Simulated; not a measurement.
# HfZr3Te8: the cost of one run

Computed with an electronic-structure code (DFT PBE, scalar-relativistic, plane waves, PAW, unless a step's input says otherwise).

1 further run of the same task is left out (set aside as unsound or not needed). Runs told in other sessions of the task aren't counted.

**1. The starting structure**

The structure is monoclinic, space group C2/m (No. 12). Conventional cell: a = 14.165 Å, b = 7.943 Å, c = 6.889 Å, α = 90.00°, β = 90.03°, γ = 90.00°. Zr (site symmetry 2/m) is surrounded by 6 Te at 2.92 Å. Around Zr (site symmetry 2) lie 6 Te at 2.91 to 2.92 Å. Hf (site symmetry 2/m) has 6 Te at 2.90 Å in its first shell of neighbours. Te (site symmetry m) is surrounded by 1 Hf at 2.90 Å and 2 Zr at 2.92 Å. Around Te (site symmetry 1) lie 1 Hf at 2.90 Å and 2 Zr at 2.92 Å. Te (site symmetry m) is surrounded by 3 Zr at 2.91 to 2.92 Å.

Structure file:

```cif
data_structure
_symmetry_space_group_name_H-M 'P 1'
_symmetry_Int_Tables_number 1
_cell_length_a 8.1200
_cell_length_b 8.1200
_cell_length_c 6.8893
_cell_angle_alpha 89.972
_cell_angle_beta 89.972
_cell_angle_gamma 58.563
_cell_volume 387.56
loop_
_atom_site_label
_atom_site_type_symbol
_atom_site_fract_x
_atom_site_fract_y
_atom_site_fract_z
_atom_site_occupancy
Zr1 Zr 0.00000 0.00000 0.00000 1
Zr2 Zr 0.75043 0.24957 0.50000 1
Zr3 Zr 0.24957 0.75043 0.50000 1
Hf1 Hf 0.50000 0.50000 0.00000 1
Te1 Te 0.62635 0.62635 0.66898 1
Te2 Te 0.37799 0.87480 0.16583 1
Te3 Te 0.12707 0.12707 0.66676 1
Te4 Te 0.87480 0.37799 0.16583 1
Te5 Te 0.12520 0.62201 0.83417 1
Te6 Te 0.87293 0.87293 0.33324 1
Te7 Te 0.62201 0.12520 0.83417 1
Te8 Te 0.37365 0.37365 0.33102 1
```

It is the end of an earlier relaxation with the same method, from a generated guess; it is a trial structure. At a tolerance of 0.05 Å it has space group C2/m (No. 12); it has 32.30 Å³/atom, an uncorrected energy of -0.88 eV/atom over the elements.

**2. Static run: bands, density of states and charges**

Contents of input.yaml:

```yaml
crystal:
  lattice:
    - [7.0825228776, -3.9714917233, 0.0027183531]
    - [7.0825228776, 3.9714917233, 0.0027183531]
    - [0.0011498028, 0.0, 6.8892652024]
  atoms:
    - { symbol: Zr, position: [0.0, 0.0, 0.0] }
    - { symbol: Zr, position: [0.7504330748, 0.2495669252, 0.5] }
    - { symbol: Zr, position: [0.2495669252, 0.7504330748, 0.5] }
    - { symbol: Hf, position: [0.5, 0.5, 0.0] }
    - { symbol: Te, position: [0.6263470206, 0.6263470206, 0.6689846719] }
    - { symbol: Te, position: [0.3779912948, 0.8748024146, 0.1658345304] }
    - { symbol: Te, position: [0.1270668408, 0.1270668408, 0.6667585671] }
    - { symbol: Te, position: [0.8748024146, 0.3779912948, 0.1658345304] }
    - { symbol: Te, position: [0.1251975854, 0.6220087052, 0.8341654696] }
    - { symbol: Te, position: [0.8729331592, 0.8729331592, 0.3332414329] }
    - { symbol: Te, position: [0.6220087052, 0.1251975854, 0.8341654696] }
    - { symbol: Te, position: [0.3736529794, 0.3736529794, 0.3310153281] }
basis:
  ecutwfc: 420
kpoints:
  mp_grid: { grid: [6, 6, 6] }
  band_path:
    path:
      - [[0.0, 0.0, 0.0], [0.32860885, -0.32860885, 0.0]]
      - [[0.67139115, 0.32860885, 0.0], [0.5, 0.5, 0.0], [0.0, 0.0, 0.0], [0.5, 0.5, 0.5], [0.67148016, 0.32851984, 0.5]]
      - [[0.32851984, -0.32851984, 0.5], [0.0, 0.0, 0.5], [0.0, 0.0, 0.0]]
      - [[0.5, 0.0, 0.5], [0.0, 0.0, 0.0], [0.5, 0.0, 0.0]]
    npoints: 10
hamiltonian:
  xc: pbe
scf:
  occupations: { method: gaussian, width: 0.1 }
  n_extra_bands: 30
output:
  forces: true
  stress: true
  eigenvalues: true
  populations: true
  dos: { projected: true, de: 0.02, nscf_kmesh: { grid: [8, 8, 8] } }
  bader: false
  write_density: true
  write_potential: true
  elf: true
  volumetric_format: npy
```

On the command line:

```console
$ dft run input.yaml --threads 4 --pin off --max-ram 8192MiB --backend cpu --events-out ev --progress --plain --runs-dir out
```

Q: Estimate wall time and peak memory on 4 threads of Intel Xeon at 2.50GHz (Skylake/Cascade Lake), shared host.

About 5.4 min, with a peak of 4.6 GiB.
